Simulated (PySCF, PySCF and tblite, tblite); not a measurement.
# C2H10N2SSi2: a scan of pyramidal angle, part 2 of 3

PySCF and tblite. Atoms count from 0.

## 7. Shieldings, coordinate held at 8.5: PBE0/pcSseg-1

The job: settings as JSON, then the geometry in Å.

```
{"job": {"kind": "nmr", "xc": "PBE0", "basis": "pcSseg-1", "every": 1, "pop": false}, "charge": 0, "multiplicity": 1}
C      1.664590     0.052669     2.004950
S      1.081114     1.644897     1.353698
Si    -0.233221     0.901754    -0.198726
N     -0.581550     2.359451    -1.045424
N      0.506021    -0.328475    -1.148564
C     -0.354239    -1.506046    -1.177222
Si    -1.651160    -0.914376     0.118341
H      2.461655     0.268177     2.708882
H      0.848525    -0.455620     2.510859
H      2.040806    -0.554352     1.187504
H     -1.279108     2.376132    -1.769535
H     -0.542296     3.236029    -0.553295
H      1.270583    -0.287402    -1.803053
H      0.208860    -2.406202    -0.912827
H     -0.771728    -1.671929    -2.176302
H     -1.655339    -1.770479     1.310497
H     -3.006696    -0.904037    -0.441044
```

The program printed:

```text
coarse grid: 15368 points
cycle   1  E = -1168.1977931515  dE =  6.903e-01  |g| = 5.520e-01  |ddm| = 3.798e+00
cycle   2  E = -1168.1455658669  dE =  5.223e-02  |g| = 7.378e-01  |ddm| = 1.244e+00
cycle   3  E = -1168.2671323429  dE = -1.216e-01  |g| = 8.053e-02  |ddm| = 7.988e-01
cycle   4  E = -1168.2685448019  dE = -1.412e-03  |g| = 3.393e-02  |ddm| = 1.282e-01
cycle   5  E = -1168.2687920192  dE = -2.472e-04  |g| = 9.294e-03  |ddm| = 3.993e-02
cycle   6  E = -1168.2688091644  dE = -1.715e-05  |g| = 3.317e-03  |ddm| = 1.097e-02
cycle   7  E = -1168.2688113946  dE = -2.230e-06  |g| = 6.988e-04  |ddm| = 3.891e-03
final grid: 133720 points
cycle   8  E = -1168.3050963700  dE = -2.442e-05  |g| = 1.011e-02  |ddm| = 2.887e-02
cycle   9  E = -1168.3050735827  dE =  2.279e-05  |g| = 1.403e-02  |ddm| = 2.150e-02
cycle  10  E = -1168.3051200595  dE = -4.648e-05  |g| = 1.015e-03  |ddm| = 1.349e-02
cycle  11  E = -1168.3051202667  dE = -2.072e-07  |g| = 3.453e-04  |ddm| = 1.225e-03
cycle  12  E = -1168.3051202916  dE = -2.489e-08  |g| = 6.048e-05  |ddm| = 3.202e-04
cycle  13  E = -1168.3051202923  dE = -7.494e-10  |g| = 2.489e-05  |ddm| = 8.251e-05
converged SCF energy = -1168.3051202923

GIAO shielding tensors (ppm)
atom      isotropic    diamagn.    paramagn.     s11        s22        s33       span
  0 C      173.480     251.709     -78.230    163.075    167.894    189.470     26.395
  1 S      633.415    1059.111    -425.696    563.382    595.402    741.462    178.080
  2 Si     344.090     878.782    -534.692    313.718    352.423    366.128     52.411
  3 N      227.230     317.318     -90.089    200.815    220.701    260.173     59.358
  4 N      197.751     325.939    -128.189    146.613    162.476    284.163    137.550
  5 C      158.861     248.418     -89.557    133.159    152.624    190.800     57.641
  6 Si     397.672     881.155    -483.484    321.387    391.640    479.988    158.601
  7 H       29.691      29.074       0.617     23.863     26.725     38.486     14.623
  8 H       29.680      31.359      -1.680     24.271     27.794     36.973     12.702
  9 H       29.456      31.900      -2.444     23.922     28.840     35.606     11.685
 10 H       30.722      30.473       0.248     23.559     26.651     41.955     18.397
 11 H       30.550      30.148       0.402     22.792     28.441     40.419     17.627
 12 H       30.419      33.644      -3.225     21.610     27.359     42.287     20.677
 13 H       28.811      30.212      -1.401     24.223     26.580     35.632     11.408
 14 H       28.789      29.540      -0.751     23.845     26.219     36.303     12.458
 15 H       27.102      30.146      -3.044     24.276     25.342     31.686      7.410
 16 H       27.402      29.974      -2.572     24.412     25.008     32.786      8.374
```

Run time: 31 s. Hardware: 1 thread of Intel Xeon Platinum 8375C at 2.90GHz, shared host; peak memory 0.84 GiB.

In short: HOMO -6.50 eV, LUMO 0.13 eV; dipole 1.74 D.

## 8. Shieldings, coordinate held at -4.4: PBE0/pcSseg-1

The job: settings as JSON, then the geometry in Å.

```
{"job": {"kind": "nmr", "xc": "PBE0", "basis": "pcSseg-1", "every": 1, "pop": false}, "charge": 0, "multiplicity": 1}
C      1.659774     0.039158     1.994205
S      1.080165     1.635391     1.349068
Si    -0.243306     0.908220    -0.208319
N     -0.583614     2.376297    -1.035203
N      0.428359    -0.281866    -1.252771
C     -0.352139    -1.511007    -1.169577
Si    -1.652917    -0.911307     0.118830
H      2.456021     0.250156     2.700627
H      0.842507    -0.471838     2.495253
H      2.038410    -0.565996     1.176575
H     -1.270808     2.400280    -1.768457
H     -0.539585     3.248897    -0.537400
H      1.279098    -0.295830    -1.791215
H      0.262828    -2.357275    -0.846728
H     -0.766438    -1.772942    -2.149029
H     -1.655792    -1.764427     1.313716
H     -3.008797    -0.902837    -0.437707
```

The program printed:

```text
coarse grid: 15368 points
cycle   1  E = -1168.1977611156  dE =  6.903e-01  |g| = 5.540e-01  |ddm| = 3.795e+00
cycle   2  E = -1168.1433661825  dE =  5.439e-02  |g| = 7.452e-01  |ddm| = 1.261e+00
cycle   3  E = -1168.2674670477  dE = -1.241e-01  |g| = 8.249e-02  |ddm| = 8.213e-01
cycle   4  E = -1168.2689674032  dE = -1.500e-03  |g| = 3.417e-02  |ddm| = 1.318e-01
cycle   5  E = -1168.2692193333  dE = -2.519e-04  |g| = 9.386e-03  |ddm| = 4.017e-02
cycle   6  E = -1168.2692368534  dE = -1.752e-05  |g| = 3.341e-03  |ddm| = 1.098e-02
cycle   7  E = -1168.2692390948  dE = -2.241e-06  |g| = 7.138e-04  |ddm| = 3.795e-03
final grid: 133720 points
cycle   8  E = -1168.3052830653  dE = -2.325e-05  |g| = 9.989e-03  |ddm| = 2.649e-02
cycle   9  E = -1168.3052605720  dE =  2.249e-05  |g| = 1.390e-02  |ddm| = 2.133e-02
cycle  10  E = -1168.3053062310  dE = -4.566e-05  |g| = 1.024e-03  |ddm| = 1.347e-02
cycle  11  E = -1168.3053064431  dE = -2.121e-07  |g| = 3.373e-04  |ddm| = 1.209e-03
cycle  12  E = -1168.3053064669  dE = -2.378e-08  |g| = 5.791e-05  |ddm| = 3.115e-04
cycle  13  E = -1168.3053064676  dE = -7.039e-10  |g| = 2.404e-05  |ddm| = 7.922e-05
converged SCF energy = -1168.3053064676

GIAO shielding tensors (ppm)
atom      isotropic    diamagn.    paramagn.     s11        s22        s33       span
  0 C      174.339     251.901     -77.562    165.025    167.821    190.171     25.146
  1 S      631.322    1059.144    -427.822    560.247    588.514    745.206    184.959
  2 Si     346.040     878.715    -532.674    315.608    353.785    368.728     53.119
  3 N      226.039     317.234     -91.195    198.470    219.990    259.658     61.187
  4 N      196.441     326.478    -130.038    143.955    163.893    281.474    137.519
  5 C      159.086     248.593     -89.506    132.725    153.874    190.660     57.934
  6 Si     397.424     881.221    -483.797    320.486    391.322    480.464    159.978
  7 H       29.687      29.111       0.576     23.879     26.721     38.462     14.583
  8 H       29.664      31.398      -1.734     24.251     27.863     36.877     12.626
  9 H       29.649      32.148      -2.500     24.162     28.794     35.990     11.828
 10 H       30.668      30.393       0.275     23.526     26.636     41.842     18.316
 11 H       30.629      30.200       0.429     22.862     28.456     40.568     17.706
 12 H       30.292      33.805      -3.514     21.628     27.219     42.028     20.401
 13 H       28.877      30.518      -1.641     24.387     26.717     35.528     11.141
 14 H       28.756      29.332      -0.576     23.687     26.155     36.426     12.739
 15 H       27.130      30.183      -3.053     24.333     25.362     31.696      7.363
 16 H       27.373      30.011      -2.638     24.378     24.981     32.759      8.381
```

Run time: 31 s. Hardware: 1 thread of Intel Xeon Platinum 8375C at 2.90GHz, shared host; peak memory 0.84 GiB.

This run: HOMO -6.50 eV, LUMO 0.11 eV; dipole 1.49 D.

## 9. Shieldings, coordinate held at 4.6: PBE0/pcSseg-1

The job: settings as JSON, then the geometry in Å.

```
{"job": {"kind": "nmr", "xc": "PBE0", "basis": "pcSseg-1", "every": 1, "pop": false}, "charge": 0, "multiplicity": 1}
C      1.663686     0.051646     2.006518
S      1.082151     1.644811     1.356116
Si    -0.232427     0.901691    -0.196805
N     -0.581821     2.360225    -1.039509
N      0.487364    -0.316312    -1.174222
C     -0.355269    -1.505943    -1.179860
Si    -1.650254    -0.914221     0.117503
H      2.459745     0.264723     2.712374
H      0.846301    -0.456628     2.509977
H      2.039762    -0.553959     1.188091
H     -1.275644     2.375333    -1.766975
H     -0.538239     3.238085    -0.550482
H      1.283968    -0.294200    -1.789682
H      0.217290    -2.397337    -0.906578
H     -0.774478    -1.687197    -2.175758
H     -1.654048    -1.773885     1.307209
H     -3.005672    -0.906264    -0.441247
```

The program printed:

```text
coarse grid: 15368 points
cycle   1  E = -1168.1978706147  dE =  6.933e-01  |g| = 5.528e-01  |ddm| = 3.797e+00
cycle   2  E = -1168.1450365611  dE =  5.283e-02  |g| = 7.401e-01  |ddm| = 1.244e+00
cycle   3  E = -1168.2673293134  dE = -1.223e-01  |g| = 8.106e-02  |ddm| = 8.015e-01
cycle   4  E = -1168.2687671807  dE = -1.438e-03  |g| = 3.396e-02  |ddm| = 1.292e-01
cycle   5  E = -1168.2690152024  dE = -2.480e-04  |g| = 9.326e-03  |ddm| = 3.991e-02
cycle   6  E = -1168.2690324713  dE = -1.727e-05  |g| = 3.319e-03  |ddm| = 1.094e-02
cycle   7  E = -1168.2690346974  dE = -2.226e-06  |g| = 7.021e-04  |ddm| = 3.853e-03
final grid: 133720 points
cycle   8  E = -1168.3052507646  dE = -2.391e-05  |g| = 1.007e-02  |ddm| = 2.816e-02
cycle   9  E = -1168.3052280821  dE =  2.268e-05  |g| = 1.399e-02  |ddm| = 2.141e-02
cycle  10  E = -1168.3052742940  dE = -4.621e-05  |g| = 1.016e-03  |ddm| = 1.346e-02
cycle  11  E = -1168.3052745020  dE = -2.080e-07  |g| = 3.427e-04  |ddm| = 1.213e-03
cycle  12  E = -1168.3052745265  dE = -2.453e-08  |g| = 5.945e-05  |ddm| = 3.169e-04
cycle  13  E = -1168.3052745273  dE = -7.290e-10  |g| = 2.463e-05  |ddm| = 8.091e-05
converged SCF energy = -1168.3052745273

GIAO shielding tensors (ppm)
atom      isotropic    diamagn.    paramagn.     s11        s22        s33       span
  0 C      173.746     251.808     -78.062    163.700    167.951    189.588     25.888
  1 S      633.739    1059.121    -425.382    563.840    593.568    743.810    179.971
  2 Si     345.190     878.760    -533.570    314.866    353.264    367.440     52.574
  3 N      226.671     317.337     -90.666    199.868    220.040    260.104     60.236
  4 N      197.414     326.182    -128.768    145.788    162.417    284.038    138.250
  5 C      158.957     248.401     -89.444    133.034    153.010    190.828     57.794
  6 Si     397.787     881.171    -483.384    321.531    391.840    479.989    158.458
  7 H       29.692      29.088       0.604     23.875     26.722     38.479     14.605
  8 H       29.680      31.379      -1.700     24.262     27.824     36.953     12.691
  9 H       29.516      31.980      -2.463     23.988     28.844     35.717     11.729
 10 H       30.707      30.465       0.242     23.549     26.665     41.908     18.359
 11 H       30.561      30.170       0.391     22.814     28.419     40.451     17.637
 12 H       30.403      33.713      -3.310     21.629     27.305     42.276     20.647
 13 H       28.834      30.273      -1.438     24.288     26.602     35.613     11.325
 14 H       28.768      29.470      -0.702     23.761     26.197     36.347     12.585
 15 H       27.118      30.151      -3.033     24.304     25.355     31.695      7.391
 16 H       27.399      29.982      -2.582     24.401     24.998     32.799      8.398
```

Wall time 30 s (1 thread of Intel Xeon Platinum 8375C at 2.90GHz, shared host); peak memory 0.84 GiB.

In short: HOMO -6.50 eV, LUMO 0.13 eV; dipole 1.65 D.

## 10. Shieldings, coordinate held at -6.4: PBE0/pcSseg-1

The job: settings as JSON, then the geometry in Å.

```
{"job": {"kind": "nmr", "xc": "PBE0", "basis": "pcSseg-1", "every": 1, "pop": false}, "charge": 0, "multiplicity": 1}
C      1.644569     0.015691     1.969541
S      1.085841     1.626558     1.342504
Si    -0.251569     0.923212    -0.217076
N     -0.577815     2.399979    -1.033055
N      0.403880    -0.261609    -1.278113
C     -0.330979    -1.513443    -1.136748
Si    -1.649004    -0.904386     0.129058
H      2.424601     0.209861     2.698391
H      0.812959    -0.500292     2.441167
H      2.040604    -0.576203     1.150111
H     -1.262143     2.431998    -1.768435
H     -0.542373     3.264702    -0.520964
H      1.251035    -0.269166    -1.822176
H      0.313315    -2.321112    -0.773269
H     -0.732738    -1.836896    -2.102197
H     -1.660313    -1.737659     1.337599
H     -2.997450    -0.920256    -0.446092
```

The program printed:

```text
coarse grid: 15368 points
cycle   1  E = -1168.1979534271  dE =  6.899e-01  |g| = 5.538e-01  |ddm| = 3.796e+00
cycle   2  E = -1168.1434477117  dE =  5.451e-02  |g| = 7.453e-01  |ddm| = 1.269e+00
cycle   3  E = -1168.2677023098  dE = -1.243e-01  |g| = 8.284e-02  |ddm| = 8.283e-01
cycle   4  E = -1168.2692168100  dE = -1.515e-03  |g| = 3.426e-02  |ddm| = 1.329e-01
cycle   5  E = -1168.2694705211  dE = -2.537e-04  |g| = 9.354e-03  |ddm| = 4.048e-02
cycle   6  E = -1168.2694879216  dE = -1.740e-05  |g| = 3.348e-03  |ddm| = 1.098e-02
cycle   7  E = -1168.2694901679  dE = -2.246e-06  |g| = 7.196e-04  |ddm| = 3.783e-03
final grid: 133720 points
cycle   8  E = -1168.3053366337  dE = -2.363e-05  |g| = 9.954e-03  |ddm| = 2.654e-02
cycle   9  E = -1168.3053140150  dE =  2.262e-05  |g| = 1.389e-02  |ddm| = 2.143e-02
cycle  10  E = -1168.3053596329  dE = -4.562e-05  |g| = 1.029e-03  |ddm| = 1.357e-02
cycle  11  E = -1168.3053598474  dE = -2.145e-07  |g| = 3.324e-04  |ddm| = 1.209e-03
cycle  12  E = -1168.3053598705  dE = -2.311e-08  |g| = 5.711e-05  |ddm| = 3.086e-04
cycle  13  E = -1168.3053598712  dE = -6.787e-10  |g| = 2.371e-05  |ddm| = 7.861e-05
converged SCF energy = -1168.3053598712

GIAO shielding tensors (ppm)
atom      isotropic    diamagn.    paramagn.     s11        s22        s33       span
  0 C      174.455     252.015     -77.560    165.308    167.948    190.110     24.802
  1 S      627.763    1059.139    -431.376    557.382    583.396    742.510    185.128
  2 Si     345.289     878.718    -533.429    314.985    351.839    369.042     54.057
  3 N      226.303     317.141     -90.838    198.646    220.696    259.566     60.920
  4 N      196.212     326.457    -130.245    144.952    163.709    279.975    135.023
  5 C      159.229     248.786     -89.557    132.626    154.566    190.494     57.868
  6 Si     397.383     881.223    -483.840    319.824    391.342    480.982    161.158
  7 H       29.682      29.144       0.539     23.889     26.715     38.442     14.553
  8 H       29.661      31.488      -1.827     24.258     27.979     36.746     12.488
  9 H       29.655      32.171      -2.516     24.240     28.666     36.058     11.819
 10 H       30.667      30.335       0.332     23.528     26.601     41.872     18.343
 11 H       30.654      30.163       0.491     22.882     28.490     40.590     17.708
 12 H       30.279      33.809      -3.530     21.651     27.222     41.964     20.313
 13 H       28.898      30.684      -1.786     24.380     26.841     35.473     11.093
 14 H       28.782      29.357      -0.575     23.753     26.128     36.466     12.713
 15 H       27.128      30.183      -3.054     24.284     25.362     31.739      7.454
 16 H       27.359      30.010      -2.651     24.360     25.011     32.706      8.346
```

Wall time 30 s (1 thread of Intel Xeon Platinum 8375C at 2.90GHz, shared host); peak memory 0.88 GiB.

In short: HOMO -6.49 eV, LUMO 0.09 eV; dipole 1.49 D.

[end of part 2 of 3]
